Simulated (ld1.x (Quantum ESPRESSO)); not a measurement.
**Changing the settings of an ultrasoft potential for Pm**

Aim: generate and test one potential in full, then change one design choice at a time and see what happens to hardness, ghosts and transferability.

Program: ld1.x (Quantum ESPRESSO) 7.5. Reference atom: PBEsol, fully relativistic, spherical and spin-unpolarised. All values are calculated.

3 further runs of the same task are left out: 2 that didn't finish, 1 set aside as unsound or not needed.

## Step 1: The atom and the settings

The settings as typed:

* element: promethium (Pm, Z = 61)
* type: ultrasoft
* frozen core: [Kr] 4d10
* valence charge: 15
* reference configuration: 4f5 5s2 5p6 5d0 6s0 6p0 (charge +2)
* partial waves: 5s (bound): rcut 1.90, rcutus 2.30 bohr; 6s (bound, empty): rcut 1.90, rcutus 2.30 bohr; 5p (bound): rcut 2.20, rcutus 2.65 bohr; 6p (bound, empty): rcut 2.20, rcutus 2.65 bohr; 5d (bound, empty): rcut 2.80, rcutus 3.70 bohr; 5d channel at 0.65 Ry: rcut 2.80, rcutus 3.70 bohr; 4f (bound): rcut 0.95, rcutus 1.15 bohr; 4f channel at 0.5 Ry: rcut 0.95, rcutus 1.15 bohr
* local potential: all-electron potential smoothed inside 0.85 bohr (lloc = -1)
* core correction: a·sin(br)/r model core inside 1.05 bohr
* augmentation charge: built from norm-conserving waves at rcut, not smoothed further

The outer shells as boxes (Hund's rule for the drawing; the calculation is spin-unpolarised):

```
[Kr] core
4d [↑↓][↑↓][↑↓][↑↓][↑↓]
4f [↑ ][↑ ][↑ ][↑ ][↑ ][  ][  ]
5s [↑↓]
5p [↑↓][↑↓][↑↓]
5d [  ][  ][  ][  ][  ]
6s [  ]
6p [  ][  ][  ]
```

The nodes and maxima of the atom's own shells, from an earlier all-electron run, set the scale for the radii.

All-electron outer shells of the reference configuration (PBEsol, scalar-relativistic, ld1.x):

| shell | level (eV) | outermost node (bohr) | outermost maximum (bohr) |
| --- | --- | --- | --- |
| 4p | -249.42 | 0.31 | 0.58 |
| 4d | -135.67 | 0.29 | 0.60 |
| 5s | -55.08 | 0.70 | 1.29 |
| 5p | -35.79 | 0.75 | 1.46 |
| 4f | -15.22 | – | 0.64 |
| 5d | -13.54 | 0.86 | 2.04 |
| 6s | -13.42 | 1.71 | 3.28 |
| 6p | -9.57 | 2.01 | 4.01 |

## Step 2: Generation of the first potential

Pm.in

```
 &input
   title='Pm', zed=61., rel=2, dft='PBESOL', iswitch=3,
   config='[Xe] 4f5 5d0 6s0 6p0', rel_dist='average',
   nld=7, rlderiv=4.00, eminld=-6.0, emaxld=5.0, deld=0.02
 /
 &inputp
   pseudotype=3, tm=.true., lloc=-1, rcloc=0.85,
   nlcc=.true., rcore=1.05,
   file_pseudopw='Pm.UPF', file_wfcaegen='ae.wfc', file_wfcncgen='nc.wfc', file_beta='beta', file_chi='chi', file_wfcusgen='us.wfc'
 /
8
5S  1  0   2.00   0.00  1.90  2.30  0.0
6S  2  0   0.00   0.00  1.90  2.30  0.0
5P  2  1   6.00   0.00  2.20  2.65  0.0
6P  3  1   0.00   0.00  2.20  2.65  0.0
5D  3  2   0.00   0.00  2.80  3.70  0.0
5D  3  2   0.00   0.65  2.80  3.70  0.0
4F  4  3   5.00   0.00  0.95  1.15  0.0
4F  4  3   0.00   0.50  0.95  1.15  0.0
 &test
   configts(1)='4f5 5s2 5p6 5d0 6s0 6p0'
 /
```

Launch:

```
ld1.x < Pm.in > Pm.out
```

The output, Pm.out (without the banner and most projector matrices):

```text
     Program LD1 v.7.5
     --------------------------- All-electron run ----------------------------

     Pm
     dirac relativistic calculation

     atomic number is 61.00
     dft =PBESOL   lsd =0 sic =0 latt =0  beta=0.20 tr2=1.0E-14
     Exchange-correlation= PBESOL
                           (   1   4  10   8   0   0   0)
     mesh =1259 r(mesh) = 100.89962 a.u. xmin = -7.00 dx = 0.01250
     1 Ry =  13.60569312 eV, c = 137.03599908

     n l j   nl                  e(Ry)          e(Ha)          e(eV)
     Spin orbit split results
     1 0 0.5 1S 1( 2.00)     -3305.5841     -1652.7920    -44974.7623
     2 0 0.5 2S 1( 2.00)      -538.0213      -269.0106     -7320.1522
     2 1 0.5 2P 1( 2.00)      -509.5771      -254.7886     -6933.1502
     2 1 1.5 2P 1( 4.00)      -468.4264      -234.2132     -6373.2659
     3 0 0.5 3S 1( 2.00)      -118.0503       -59.0251     -1606.1557
     3 1 0.5 3P 1( 2.00)      -105.8566       -52.9283     -1440.2528
     3 1 1.5 3P 1( 4.00)       -97.5832       -48.7916     -1327.6877
     4 0 0.5 4S 1( 2.00)       -24.2200       -12.1100      -329.5296
     4 1 0.5 4P 1( 2.00)       -19.5832        -9.7916      -266.4429
     4 1 1.5 4P 1( 4.00)       -17.7740        -8.8870      -241.8280
     3 2 1.5 3D 1( 4.00)       -76.3836       -38.1918     -1039.2513
     3 2 2.5 3D 1( 6.00)       -74.5899       -37.2950     -1014.8477
     5 0 0.5 5S 1( 2.00)        -4.0432        -2.0216       -55.0102
     5 1 0.5 5P 1( 2.00)        -2.8005        -1.4003       -38.1030
     5 1 1.5 5P 1( 4.00)        -2.5561        -1.2781       -34.7780
     4 2 1.5 4D 1( 4.00)       -10.1491        -5.0745      -138.0853
     4 2 2.5 4D 1( 6.00)        -9.8277        -4.9139      -133.7129
     4 3 2.5 4F 1( 2.14)        -1.1371        -0.5686       -15.4717
     4 3 3.5 4F 1( 2.86)        -1.1022        -0.5511       -14.9965
     5 2 1.5 5D 1( 0.00)        -1.0069        -0.5034       -13.6992
     5 2 2.5 5D 1( 0.00)        -0.9869        -0.4935       -13.4278
     6 0 0.5 6S 1( 0.00)        -0.9862        -0.4931       -13.4179
     6 1 0.5 6P 1( 0.00)        -0.7272        -0.3636        -9.8934
     6 1 1.5 6P 1( 0.00)        -0.6933        -0.3466        -9.4326
     Averaged results
     1 0     1S 1( 2.00)     -3305.5841     -1652.7920    -44974.7623
     2 0     2S 1( 2.00)      -538.0213      -269.0106     -7320.1522
     2 1     2P 1( 6.00)      -482.1433      -241.0717     -6559.8940
     3 0     3S 1( 2.00)      -118.0503       -59.0251     -1606.1557
     3 1     3P 1( 6.00)      -100.3410       -50.1705     -1365.2094
     4 0     4S 1( 2.00)       -24.2200       -12.1100      -329.5296
     4 1     4P 1( 6.00)       -18.3771        -9.1885      -250.0330
     3 2     3D 1(10.00)       -75.3074       -37.6537     -1024.6091
     5 0     5S 1( 2.00)        -4.0432        -2.0216       -55.0102
     5 1     5P 1( 6.00)        -2.6376        -1.3188       -35.8863
     4 2     4D 1(10.00)        -9.9563        -4.9781      -135.4619
     4 3     4F 1( 5.00)        -1.1172        -0.5586       -15.2002
     5 2     5D 1( 0.00)        -0.9949        -0.4975       -13.5364
     6 0     6S 1( 0.00)        -0.9862        -0.4931       -13.4179
     6 1     6P 1( 0.00)        -0.7046        -0.3523        -9.5862

     final scf error:  8.7E-15 reached in  30 iterations

     Etot =  -20045.823441 Ry,  -10022.911721 Ha, -272737.322141 eV

     Ekin =   21676.806840 Ry,   10838.403420 Ha,  294927.981747 eV
     Encl =  -49000.489744 Ry,  -24500.244872 Ha, -666685.626329 eV
     Eh   =    7729.387540 Ry,    3864.693770 Ha,  105163.674893 eV
     Exc  =    -451.528077 Ry,    -225.764038 Ha,   -6143.352452 eV

     normalization and overlap integrals

     s(1S/1S) =  1.000000  <r> =   0.0232  <r2> =    0.0007  r(max) =   0.0148
     s(2S/2S) =  1.000000  <r> =   0.0985  <r2> =    0.0115  r(max) =   0.0843
     s(2P/2P) =  1.000000  <r> =   0.0825  <r2> =    0.0084  r(max) =   0.0640
     s(2P/2P) =  1.000000  <r> =   0.0890  <r2> =    0.0096  r(max) =   0.0690
     s(3S/3S) =  1.000000  <r> =   0.2602  <r2> =    0.0775  r(max) =   0.2379
     s(3P/3P) =  1.000000  <r> =   0.2499  <r2> =    0.0726  r(max) =   0.2263
     s(3P/3P) =  1.000000  <r> =   0.2625  <r2> =    0.0799  r(max) =   0.2379
     s(4S/4S) =  1.000000  <r> =   0.5930  <r2> =    0.3972  r(max) =   0.5497
     s(4P/4P) =  1.000000  <r> =   0.6083  <r2> =    0.4212  r(max) =   0.5566
     s(4P/4P) =  1.000000  <r> =   0.6370  <r2> =    0.4617  r(max) =   0.5852
     s(3D/3D) =  1.000000  <r> =   0.2339  <r2> =    0.0645  r(max) =   0.1900
     s(3D/3D) =  1.000000  <r> =   0.2379  <r2> =    0.0666  r(max) =   0.1924
     s(5S/5S) =  1.000000  <r> =   1.4387  <r2> =    2.3274  r(max) =   1.2861
     s(5P/5P) =  1.000000  <r> =   1.6178  <r2> =    2.9658  r(max) =   1.4214
     s(5P/5P) =  1.000000  <r> =   1.7065  <r2> =    3.3000  r(max) =   1.4943
     s(4D/4D) =  1.000000  <r> =   0.6828  <r2> =    0.5415  r(max) =   0.6000
     s(4D/4D) =  1.000000  <r> =   0.6931  <r2> =    0.5579  r(max) =   0.6075
     s(4F/4F) =  1.000000  <r> =   1.0255  <r2> =    1.4210  r(max) =   0.6307
     s(4F/4F) =  1.000000  <r> =   1.0417  <r2> =    1.4711  r(max) =   0.6387
     s(5D/5D) =  1.000000  <r> =   2.5329  <r2> =    7.4678  r(max) =   2.0424
     s(5D/5D) =  1.000000  <r> =   2.5771  <r2> =    7.7269  r(max) =   2.0681
     s(6S/6S) =  1.000000  <r> =   3.6154  <r2> =   14.5998  r(max) =   3.2842
     s(6P/6P) =  1.000000  <r> =   4.2890  <r2> =   20.5841  r(max) =   3.8637
     s(6P/6P) =  1.000000  <r> =   4.4678  <r2> =   22.3251  r(max) =   4.0618

     ------------------------ End of All-electron run ------------------------

     --------------------- Generating US pseudopotential ---------------------

      Generating local potential from pseudized AE potential:
      Matching radius rcloc =   0.8500

      Local pseudo, rcloc= 0.851 Estimated cut-off energy=    33.75 Ry

      Computing core charge for nlcc:

       r > 1.05 : true rho core
       r < 1.05 : rho core = a sin(br)/r    a=  15.51  b=   2.59

      Integrated core pseudo-charge :   7.91

     Fully relativistic calculation: |psi|^2

     Wfc 5S LC norm =  0.99976887 SC norm =  0.00023112 missing  0.00000000

     Wfc 6S LC norm =  0.99995846 SC norm =  0.00004030 missing  0.00000124

     Wfc 5P LC norm =  0.99981782 SC norm =  0.00018218 missing  0.00000000

     Wfc 5P LC norm =  0.99983562 SC norm =  0.00016436 missing  0.00000002

     Wfc 6P LC norm =  0.99996956 SC norm =  0.00003020 missing  0.00000024

     Wfc 6P LC norm =  0.99997147 SC norm =  0.00002593 missing  0.00000260

     Wfc 5D LC norm =  0.99992653 SC norm =  0.00007342 missing  0.00000005

     Wfc 5D LC norm =  0.99992906 SC norm =  0.00007012 missing  0.00000081

     Wfc 4F LC norm =  0.99959191 SC norm =  0.00040809 missing  0.00000000

     Wfc 4F LC norm =  0.99960005 SC norm =  0.00039992 missing  0.00000003

      Wfc   5S  rcut= 1.895  Using Troullier-Martins method
      Wfc-us  5S rcutus= 2.314  Estimated cut-off energy=    10.32 Ry

      Wfc   6S  rcut= 1.895  Using Troullier-Martins method
      Wfc-us  6S rcutus= 2.314  Estimated cut-off energy=    20.94 Ry

      Wfc   5P  rcut= 2.201  Using Troullier-Martins method
      Wfc-us  5P rcutus= 2.622  Estimated cut-off energy=    12.52 Ry

      Wfc   5P  rcut= 2.201  Using Troullier-Martins method
      Wfc-us  5P rcutus= 2.622  Estimated cut-off energy=    12.39 Ry

      Wfc   6P  rcut= 2.201  Using Troullier-Martins method
      Wfc-us  6P rcutus= 2.622  Estimated cut-off energy=    23.46 Ry

      Wfc   6P  rcut= 2.201  Using Troullier-Martins method
      Wfc-us  6P rcutus= 2.622  Estimated cut-off energy=    23.01 Ry

      Wfc   5D  rcut= 2.827  Using Troullier-Martins method
      Wfc-us  5D rcutus= 3.721  Estimated cut-off energy=     8.60 Ry

      Wfc   5D  rcut= 2.827  Using Troullier-Martins method
      Wfc-us  5D rcutus= 3.721  Estimated cut-off energy=     8.58 Ry

      Wfc   5D  rcut= 2.827  Using Troullier-Martins method
      Wfc-us  5D rcutus= 3.721  Estimated cut-off energy=     8.06 Ry

      Wfc   5D  rcut= 2.827  Using Troullier-Martins method
      Wfc-us  5D rcutus= 3.721  Estimated cut-off energy=     8.00 Ry

      Wfc   4F  rcut= 0.941  Using Troullier-Martins method
      Wfc-us  4F rcutus= 1.149  Estimated cut-off energy=   118.54 Ry

      Wfc   4F  rcut= 0.941  Using Troullier-Martins method
      Wfc-us  4F rcutus= 1.149  Estimated cut-off energy=   118.46 Ry

      Wfc   4F  rcut= 0.941  Using Troullier-Martins method
      Wfc-us  4F rcutus= 1.149  Estimated cut-off energy=   132.91 Ry

      Wfc   4F  rcut= 0.941  Using Troullier-Martins method
      Wfc-us  4F rcutus= 1.149  Estimated cut-off energy=   131.92 Ry

     ------------------- End of pseudopotential generation -------------------

     [... the all-electron block is printed once more ...]


     Computing logarithmic derivative in   3.98643

       Warning: n=3, l=1 expected 1 nodes, found 2
       Setting wfc to zero for this iteration
       (This warning will only be printed once per wavefunction)

       Zero norm: self consistency problem; state: 10 (l=  1, j=1.5)
     Computing logarithmic derivative in   3.98643
     Computing the partial wave expansion
     R is outside the sphere for l=    0 j= 0.50
     R is outside the sphere for l=    0 j= 0.50
     R is outside the sphere for l=    1 j= 0.50
     R is outside the sphere for l=    1 j= 0.50
     R is outside the sphere for l=    1 j= 1.50
     R is outside the sphere for l=    1 j= 1.50
     R is outside the sphere for l=    2 j= 1.50
     R is outside the sphere for l=    2 j= 1.50
     R is outside the sphere for l=    2 j= 2.50
     R is outside the sphere for l=    2 j= 2.50
     R is outside the sphere for l=    3 j= 2.50
     R is outside the sphere for l=    3 j= 2.50
     R is outside the sphere for l=    3 j= 3.50
     R is outside the sphere for l=    3 j= 3.50

     ---------------------- Testing the pseudopotential ----------------------

     Pm
     dirac relativistic calculation

     atomic number is 61.00   valence charge is 15.00
     dft =PBESOL   lsd =0 sic =0 latt =0  beta=0.20 tr2=1.0E-14
     mesh =1259 r(mesh) = 100.89962 xmin = -7.00 dx = 0.01250

     n l  j  nl             e AE (Ry)       e PS (Ry)    De AE-PS (Ry)
     4 3 2.5 4F   1( 2.14)       -1.13715       -1.13708       -0.00006
     4 3 3.5 4F   1( 2.86)       -1.10223       -1.10224        0.00001
     1 0 0.5 5S   1( 2.00)       -4.04317       -4.04317       -0.00000
     2 1 0.5 5P   1( 2.00)       -2.80052       -2.80052       -0.00000
     2 1 1.5 5P   1( 4.00)       -2.55614       -2.55614       -0.00000
     3 2 1.5 5D   1( 0.00)       -1.00687       -1.00687        0.00000
     3 2 2.5 5D   1( 0.00)       -0.98693       -0.98693        0.00000
     2 0 0.5 6S   1( 0.00)       -0.98620       -0.91611       -0.07008  !
     3 1 0.5 6P   1( 0.00)       -0.72715       -0.65769       -0.06946  !
     3 1 1.5 6P   1( 0.00)       -0.69329       -0.69329        0.00000

     eps = 3.6E-15  iter =  6

     Etot =  -20045.823441 Ry,  -10022.911721 Ha, -272737.322141 eV
     Etotps =  -150.074772 Ry,     -75.037386 Ha,   -2041.871289 eV

     Ekin =      68.193828 Ry,      34.096914 Ha,     927.824290 eV
     Encl =    -374.699154 Ry,    -187.349577 Ha,   -5098.041706 eV
     Ehrt =     109.716709 Ry,      54.858355 Ha,    1492.771878 eV
     Ecxc =     -34.282617 Ry,     -17.141309 Ha,    -466.438773 eV
     (Ecc =     -13.933740 Ry,      -6.966870 Ha,    -189.578191 eV)
     Epseu=      80.996463 Ry,      40.498232 Ha,    1102.013022 eV

     ---------------------- End of pseudopotential test ----------------------
```

Run time: 2.9 s. Hardware: 1 thread, shared host. This counts the later configuration tests of the new file too.

(Continued in part 2 of 3.)
